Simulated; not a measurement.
# Ti2Sn: one candidate structure, part 2 of 4

Aim: relax Ti2Sn from this start, cuprite type (Pn-3m, No. 224), and see where it ends.

DFT PBE, scalar-relativistic, plane waves, PAW. Earlier steps stand in the parts before.

**4. Relaxing cell and atoms**


input.yaml

```yaml
crystal:
  lattice:
    - [5.8586407231, 0.0, 0.0]
    - [0.0, 5.8586407231, 0.0]
    - [0.0, 0.0, 5.8586407231]
  atoms:
    - { symbol: Ti, position: [0.25, 0.25, 0.25] }
    - { symbol: Ti, position: [0.25, 0.75, 0.75] }
    - { symbol: Ti, position: [0.75, 0.75, 0.25] }
    - { symbol: Ti, position: [0.75, 0.25, 0.75] }
    - { symbol: Sn, position: [0.0, 0.0, 0.0] }
    - { symbol: Sn, position: [0.5, 0.5, 0.5] }
basis:
  ecutwfc: 420
kpoints:
  mp_grid: { grid: [6, 6, 6] }
hamiltonian:
  xc: pbe
scf:
  occupations: { method: gaussian, width: 0.1 }
output:
  forces: true
  stress: true
  eigenvalues: true
relax:
  adjacent_minimum: "off"
  f_tol: 0.01
  max_steps: 80
  cell: { stress_tol: 0.05 }
```

Run with:

```console
> dft run input.yaml --threads 1 --pin off --max-ram 2560MiB --backend cpu --events-out ev --progress --plain --runs-dir out
```

The log of the run:

```text
Warning: RAYON_NUM_THREADS=1 ignored (pool sized by the plan → 1); use --threads N
Engine: dft, x86_64-unknown-linux-gnu
Pseudopotentials: kind: paw
Pseudopotential: Ti, paw, valence charge 12, recommended cutoff 420 eV (normal), Ti.paw
Pseudopotential: Sn, paw, valence charge 14, recommended cutoff 420 eV (normal), Sn.paw
Functional definition: PBE
  parameter kappa = 0.804
  parameter beta = 0.06672455060314922
  exchange = pbe_x(kappa = kappa, mu = beta*pi^2/3)
  correlation = pbe_c(beta = beta)
Crystal: 6 atoms, lattice volume = 201.090 Å³
Basis set: ecut = 420 eV, 3887 PW (Γ), exchange–correlation on 80×80×80 points (8 copies of the dense FFT grid, shifted against one another)
Bands: 46, of which v1, the nominal top of the filled ones, is band 38 counted from 1 (37 counted from 0)
Symmetry: 48 space group operations
Space group: Pn-3m (ITA 224), of the structure as read, at distance tolerance 5.9e-5 Å
k-points: 20 of 216
Non-local potential: Ti, projectors of the file, l = 0: 3, l = 1: 2, l = 2: 3, l = 3: 1
Non-local potential: Sn, projectors of the file, l = 0: 2, l = 1: 2, l = 2: 2, l = 3: 2
PAW form: soft (Blöchl's): semilocal exchange-correlation on the pseudo side does not see the compensation charge
PAW one-centre angular grid: Ti, 590 points (default); XC on 64 Gauss nodes
PAW one-centre angular grid: Sn, 590 points (default); XC on 64 Gauss nodes
Initial density: superposition of atomic densities (neutral atoms: chi_scale 0, normalization atom), corrected by the library's trained network
Initial wavefunctions: pseudopotential atomic-orbital guess
Functional: x = pbe(κ = 0.804, μ = 0.2195149727645171), c = pbe(β = 0.06672455060314922)
SCF iter   1: F=—  HF=-22036.346300 eV  |F-HF|=—  |Δ(HF+E_count)|=         —  Δρ=1.31e-2  dr2=1.49e-1  ethr=1.77e-3  ⟨swp⟩=6.8  Hψ=3802  notcnv=0
preconditioner: auto → Kerker (q_TF=auto, 2.320 Å⁻¹)  [metal: Δε(μ)=0.014 eV  Ē_g=2.762 eV  σ=0.100 eV  W_gap=0.08  n_scr=32 (ndim 8)  ℏωp=12.8 eV  f_vac=0.000  D(μ)=10.65/eV (n_scr^D=92)]
SCF iter   2: F=—  HF=-22036.319277 eV  |F-HF|=—  |Δ(HF+E_count)|=   2.70e-2  Δρ=5.11e-3  dr2=1.92e-2  ethr=1.96e-4  ⟨swp⟩=1.9  Hψ=1175  notcnv=0
SCF iter   3: F=—  HF=-22036.324643 eV  |F-HF|=—  |Δ(HF+E_count)|=   5.37e-3  Δρ=1.96e-3  dr2=3.23e-3  ethr=2.53e-5  ⟨swp⟩=2.0  Hψ=1026  notcnv=0
SCF iter   4: F=—  HF=-22036.326777 eV  |F-HF|=—  |Δ(HF+E_count)|=   2.13e-3  Δρ=2.81e-4  dr2=2.06e-4  ethr=4.25e-6  ⟨swp⟩=2.0  Hψ=1140  notcnv=0
SCF iter   5: F=—  HF=-22036.326866 eV  |F-HF|=—  |Δ(HF+E_count)|=   8.87e-5  Δρ=1.76e-4  dr2=7.25e-5  ethr=2.71e-7  ⟨swp⟩=3.1  Hψ=1884  notcnv=0
SCF iter   6: F=—  HF=-22036.327005 eV  |F-HF|=—  |Δ(HF+E_count)|=   1.39e-4  Δρ=5.59e-5  dr2=6.47e-6  ethr=9.55e-8  ⟨swp⟩=3.0  Hψ=1903  notcnv=0
SCF iter   7: F=—  HF=-22036.327006 eV  |F-HF|=—  |Δ(HF+E_count)|=   1.28e-6  Δρ=2.05e-5  dr2=1.07e-6  ethr=8.52e-9  ⟨swp⟩=2.0  Hψ=1365  notcnv=0
SCF iter   8: F=—  HF=-22036.327006 eV  |F-HF|=—  |Δ(HF+E_count)|=   3.06e-7  Δρ=6.08e-6  dr2=1.19e-7  ethr=1.41e-9  ⟨swp⟩=2.0  Hψ=1345  notcnv=0
SCF iter   9: F=-22036.327007 eV  HF=-22036.327007 eV  |F-HF|=3.51e-9  |Δ(HF+E_count)|=   8.85e-8  Δρ=1.95e-6  dr2=1.15e-8  ethr=1.32e-10  ⟨swp⟩=7.5  Hψ=3433  notcnv=0
SCF 1 converged in 9 iterations: F = -22036.327007 eV  dr2 = 1.15e-8
relax step   1: F+E_penalty+E_count = -22036.32700654 eV  Δ(F+E_penalty+E_count) = +0.000e0 eV  max|allowed force component| = 5.782e-19 eV/Å  Δτ_max = 0.0000 Å  P = +0.207 GPa  Ω = 201.090 Å³  (9 SCF iters, dr2 threshold 1.00e-7 eV, accepted)
Crystal: 6 atoms, lattice volume = 202.404 Å³
Basis set: ecut = 420 eV, 3911 PW (Γ), exchange–correlation on 80×80×80 points (8 copies of the dense FFT grid, shifted against one another)
Initial density: handed on by an earlier stage of this run
Initial wavefunctions: those handed on with the density
iter 1 solved again at ethr=4.15e-7 eV; its pass at ethr=3.10e-3 eV (dr2=3.16e-4 eV) is discarded
SCF iter   1: F=—  HF=-22036.327408 eV  |F-HF|=—  |Δ(HF+E_count)|=         —  Δρ=3.96e-4  dr2=2.27e-4  ethr=4.15e-7  ⟨swp⟩=3.0  Hψ=4852  notcnv=0
preconditioner: auto → Kerker (q_TF=auto, 2.317 Å⁻¹)  [metal: Δε(μ)=0.041 eV  Ē_g=2.719 eV  σ=0.100 eV  W_gap=0.23  n_scr=32 (ndim 8)  ℏωp=12.8 eV  f_vac=0.000  D(μ)=11.74/eV (n_scr^D=122)]
SCF iter   2: F=—  HF=-22036.327356 eV  |F-HF|=—  |Δ(HF+E_count)|=   5.27e-5  Δρ=1.34e-4  dr2=3.74e-5  ethr=2.99e-7  ⟨swp⟩=2.0  Hψ=980  notcnv=0
SCF iter   3: F=—  HF=-22036.327530 eV  |F-HF|=—  |Δ(HF+E_count)|=   1.75e-4  Δρ=5.57e-5  dr2=7.85e-6  ethr=4.92e-8  ⟨swp⟩=1.3  Hψ=930  notcnv=0
SCF iter   4: F=—  HF=-22036.327530 eV  |F-HF|=—  |Δ(HF+E_count)|=   6.18e-7  Δρ=1.35e-5  dr2=4.85e-7  ethr=1.03e-8  ⟨swp⟩=2.1  Hψ=1174  notcnv=0
iter 5 did not close the SCF: its close was put off for the readings that it lacked (scf_convergence_deferred on its scf_iter line)
SCF iter   5: F=-22036.327530 eV  HF=-22036.327530 eV  |F-HF|=2.17e-8  |Δ(HF+E_count)|=   9.47e-8  Δρ=5.70e-6  dr2=5.39e-8  ethr=6.38e-10  ⟨swp⟩=3.1  Hψ=1923  notcnv=0
SCF iter   6: F=-22036.327530 eV  HF=-22036.327530 eV  |F-HF|=1.23e-8  |Δ(HF+E_count)|=   1.37e-9  Δρ=3.01e-6  dr2=2.26e-8  ethr=7.09e-11  ⟨swp⟩=3.6  Hψ=3550  notcnv=0
SCF 2 converged in 6 iterations: F = -22036.327530 eV  dr2 = 2.26e-8
relax step   2: F+E_penalty+E_count = -22036.32752969 eV  Δ(F+E_penalty+E_count) = -5.231e-4 eV  max|allowed force component| = 4.277e-18 eV/Å  Δτ_max = 0.0000 Å  P = -0.047 GPa  Ω = 202.404 Å³  energy of the carried Pulay correction = -1.284e-4 eV  (6 SCF iters, dr2 threshold 1.07e-7 eV, accepted)
Initial wavefunctions: pseudopotential atomic-orbital guess (no wavefunctions were taken with the density)
iter 1 solved again at ethr=5.86e-7 eV; its pass at ethr=3.10e-3 eV (dr2=4.45e-4 eV) is discarded
SCF iter   1: F=—  HF=-22036.327423 eV  |F-HF|=—  |Δ(HF+E_count)|=         —  Δρ=3.95e-5  dr2=8.97e-8  ethr=5.86e-7  ⟨swp⟩=4.1  Hψ=6282  notcnv=0
eigensolver tolerance schedule: the retry pair's looser diagonalisation over-reported the residual by 4961.38 of it (diagonalisation noise at 15.07 of the residual, at the tolerance the schedule requests for it); recorded, not acted on — ethr = c·dr2/N_el stays at c = 1.0e-1
preconditioner: auto → Kerker (q_TF=auto, 2.317 Å⁻¹)  [metal: Δε(μ)=0.039 eV  Ē_g=2.720 eV  σ=0.100 eV  W_gap=0.22  n_scr=32 (ndim 8)  ℏωp=12.8 eV  f_vac=0.000  D(μ)=11.71/eV (n_scr^D=122)]
SCF iter   2: F=—  HF=-22036.327634 eV  |F-HF|=—  |Δ(HF+E_count)|=   2.11e-4  Δρ=1.99e-5  dr2=2.44e-8  ethr=1.18e-10  ⟨swp⟩=4.0  Hψ=2032  notcnv=0
SCF iter   3: F=—  HF=-22036.327644 eV  |F-HF|=—  |Δ(HF+E_count)|=   1.01e-5  Δρ=3.98e-6  dr2=3.24e-9  ethr=3.21e-11  ⟨swp⟩=2.2  Hψ=1258  notcnv=0
SCF iter   4: F=—  HF=-22036.327645 eV  |F-HF|=—  |Δ(HF+E_count)|=   3.52e-7  Δρ=5.81e-7  dr2=5.47e-10  ethr=4.26e-12  ⟨swp⟩=2.0  Hψ=1075  notcnv=0
SCF iter   5: F=—  HF=-22036.327645 eV  |F-HF|=—  |Δ(HF+E_count)|=   2.03e-9  Δρ=3.23e-7  dr2=1.96e-10  ethr=1.00e-12  ⟨swp⟩=1.7  Hψ=965  notcnv=0
SCF iter   6: F=-22036.327645 eV  HF=-22036.327645 eV  |F-HF|=2.55e-11  |Δ(HF+E_count)|=   1.40e-9  Δρ=1.25e-7  dr2=4.42e-11  ethr=1.00e-12  ⟨swp⟩=4.9  Hψ=3225  notcnv=0
SCF 3 converged in 6 iterations: F = -22036.327645 eV  dr2 = 4.42e-11
relax step   3: F+E_penalty+E_count = -22036.32764479 eV  Δ(F+E_penalty+E_count) = -1.151e-4 eV  max|allowed force component| = 4.662e-18 eV/Å  Δτ_max = 0.0000 Å  P = -0.047 GPa  Ω = 202.404 Å³  stress off target by 4.71e-2 GPa  SCF on the basis re-selected at this cell (its energy is not comparable with the rows above)  (6 SCF iters)
basis re-selected at this cell: Δ(F+E_penalty+E_count) = -1.151e-4 eV, ΔP = -0.000 GPa vs the last step (what re-selecting the basis moved, of the pressure what is left beyond the Pulay correction that the steps carried, after the strain that the cell walked since its last selection, with what the two solves' SCF thresholds leave and, on support functions, any second-order correction that the steps lacked; it is no measure of the basis error at this ecutwfc). This SCF's stress stands 4.71e-2 GPa from its target on what of the cell is left free (relax.cell.stress_tol is 5.00e-2 GPa) and its largest allowed force component is 4.66e-18 eV/Å (relax.f_tol is 1.00e-2 eV/Å): within both
SCF converged after 6 iterations
Free energy (F): -22036.327645 eV
Harris-Foulkes:  -22036.327645 eV  (|F-HF|=2.55e-11)
Internal energy: -22036.269107 eV  (E = F + TS)
E sigma→0 (E₀):  -22036.298376 eV
Entropy (-TS):   -0.058538 eV (-9.756 meV/atom)
Fermi energy:    6.167854 eV
--- Per-component energies (eV) ---
  E_band       = -1279.752927
  E_kinetic    = 1450.339860
  E_local      = -7769.177787  (includes V_loc(G=0)·N_el)
  E_nonlocal   = -19.805966
  E_hartree    = 3561.497248
  E_xc         = -1143.756835
  E_vxc        = -664.769569  (∫ρ·V_xc dr)
  E_paw        = -12466.777742  (= ΣΔE_a)
  E_vpaw       = -1399.334944  (= ΣTr[D̂ρ^β])
  E_aug_tail   = 0.000505  (compensation charges beyond the density's cutoff)
  E_ewald      = -5648.588390
  E_smearing   = -0.058538  (= −TS)
  E_closure    = 0.000000  (closes the sum)
  Σ components = -22036.327645   (vs F -22036.327645, Δ=0.00e0)
--- Forces (eV/Å), atoms counted from 1 ---
  atom   1  Ti     0.00000000    -0.00000000     0.00000000
  atom   2  Ti    -0.00000000    -0.00000000     0.00000000
  atom   3  Ti     0.00000000    -0.00000000     0.00000000
  atom   4  Ti    -0.00000000    -0.00000000     0.00000000
  atom   5  Sn    -0.00000000     0.00000000    -0.00000000
  atom   6  Sn     0.00000000    -0.00000000     0.00000000
  max |Σ_I F_I| component: 4.34e-19 eV/Å
--- Stress (GPa, compression-positive) ---
       -0.047058       0.000000       0.000000
        0.000000      -0.047058       0.000000
        0.000000       0.000000      -0.047058
  P = ⅓ Tr σ = -0.0471 GPa (-0.471 kbar)
--- Band table (eV; the first three rows and the last of 20) ---
  k-point 0: bands = ["-51.5188", "-51.5176", "-51.5176", "-51.5176", "-27.9096", "-27.9096", "-27.9019", "-27.9019", "-27.9019", "-27.8997", "-27.8997", "-27.8997", "-27.5812", "-27.5701", "-27.5701", "-27.5701", "-14.6851", "-14.6851", "-14.6851", "-14.6354", "-14.6354", "-14.6354", "-14.6159", "-14.6159", "-14.6083", "-14.6083", "-1.9571", "-0.3695", "3.4390", "3.4390", "3.4390", "4.5002", "5.6676", "5.6676", "6.0056", "6.0056", "6.0056", "6.5130", "6.5130", "6.5130", "6.7251", "6.7251", "6.7774", "6.7774", "6.7774", "6.8102"]
  k-point 1: bands = ["-51.5188", "-51.5177", "-51.5176", "-51.5176", "-27.9090", "-27.9089", "-27.9024", "-27.9018", "-27.9018", "-27.9004", "-27.8998", "-27.8998", "-27.5805", "-27.5709", "-27.5701", "-27.5701", "-14.6844", "-14.6844", "-14.6819", "-14.6388", "-14.6361", "-14.6361", "-14.6154", "-14.6152", "-14.6088", "-14.6087", "-1.8700", "-0.5025", "3.5160", "3.5459", "3.5459", "4.4781", "5.5334", "5.6692", "5.6692", "5.6921", "5.9719", "6.3213", "6.3213", "6.4522", "6.4638", "6.5080", "6.7391", "6.7939", "6.8316", "6.8462"]
  k-point 2: bands = ["-51.5185", "-51.5179", "-51.5176", "-51.5176", "-27.9076", "-27.9071", "-27.9038", "-27.9022", "-27.9015", "-27.9015", "-27.9001", "-27.9001", "-27.5785", "-27.5729", "-27.5701", "-27.5701", "-14.6830", "-14.6830", "-14.6729", "-14.6481", "-14.6377", "-14.6377", "-14.6140", "-14.6137", "-14.6102", "-14.6099", "-1.6212", "-0.8399", "3.7294", "3.8540", "3.8540", "4.3325", "5.0087", "5.0087", "5.4035", "5.7706", "5.7729", "6.1424", "6.3073", "6.3793", "6.3827", "6.3827", "6.7570", "6.7570", "6.7778", "6.8229"]
  k-point 19: bands = ["-51.5181", "-51.5179", "-51.5179", "-51.5179", "-27.9084", "-27.9084", "-27.9084", "-27.9006", "-27.9006", "-27.8992", "-27.8992", "-27.8992", "-27.5818", "-27.5700", "-27.5700", "-27.5700", "-14.6843", "-14.6843", "-14.6843", "-14.6364", "-14.6364", "-14.6364", "-14.6160", "-14.6160", "-14.6074", "-14.6074", "-1.5100", "-0.5788", "3.4312", "3.4312", "3.4312", "4.5383", "4.5383", "4.5383", "5.6417", "5.6417", "5.6417", "6.2193", "6.2193", "6.3644", "6.3644", "6.3644", "6.7924", "6.7924", "6.7924", "6.9251"]
--- Relaxed structure (2 steps of the walk, 2 accepted, 1 SCFs on fresh bases) ---
  F+E_penalty+E_count = -22036.32764479 eV   max|allowed force component| = 4.662e-18 eV/Å   (the final SCF, on the basis selected at the relaxed cell)
  cell:  # Å, volume = 202.4042 Å³
    - [5.871375406007668, -1.6049416203226966e-34, -1.6049416203226965e-35]
    - [-3.209883240645393e-35, 5.871375406007668, 0.0]
    - [-1.4444474582904269e-34, 0.0, 5.871375406007668]
  atoms:
    - { symbol: Ti, position: [0.25, 0.25, 0.25] }
    - { symbol: Ti, position: [0.25, 0.7500000000000001, 0.7500000000000001] }
    - { symbol: Ti, position: [0.7500000000000001, 0.7500000000000001, 0.25] }
    - { symbol: Ti, position: [0.7500000000000001, 0.25, 0.7500000000000001] }
    - { symbol: Sn, position: [1.6322518492587736e-35, -4.109165494637473e-36, 1.8377101239906471e-35] }
    - { symbol: Sn, position: [0.5, 0.5, 0.5] }
```

Run time: 27 s. Hardware: 1 thread of Intel Xeon 6975P-C (Granite Rapids), shared host; peak memory 0.53 GiB.

The steps of the relaxation:

```csv
step,E - E(step 1) (eV/cell),largest force component (eV/Å),pressure (GPa),volume (Å³)
1,0.0000,0.0000,0.21,201.09
2,-0.0005,0.0000,-0.05,202.40
3,-0.0006,0.0000,-0.05,202.40
```

Step 1 is the start. Step 3 repeats the geometry before it on a plane-wave basis chosen anew for that cell, so its energy need not be comparable with the rows above.

|  | before | after | change |
| --- | --- | --- | --- |
| a (Å) | 5.859 | 5.871 | +0.2 % |
| b (Å) | 5.859 | 5.871 | +0.2 % |
| c (Å) | 5.859 | 5.871 | +0.2 % |
| volume (Å³/atom) | 33.52 | 33.73 | +0.7 % |
| shortest distance (Å) | 2.537 | 2.542 | +0.2 % |
| space group (0.01 Å) | Pn-3m | Pn-3m | same |

The run keeps the 48 symmetry operations of the start, so it could not have lowered the symmetry.

(Continued in part 3 of 4.)
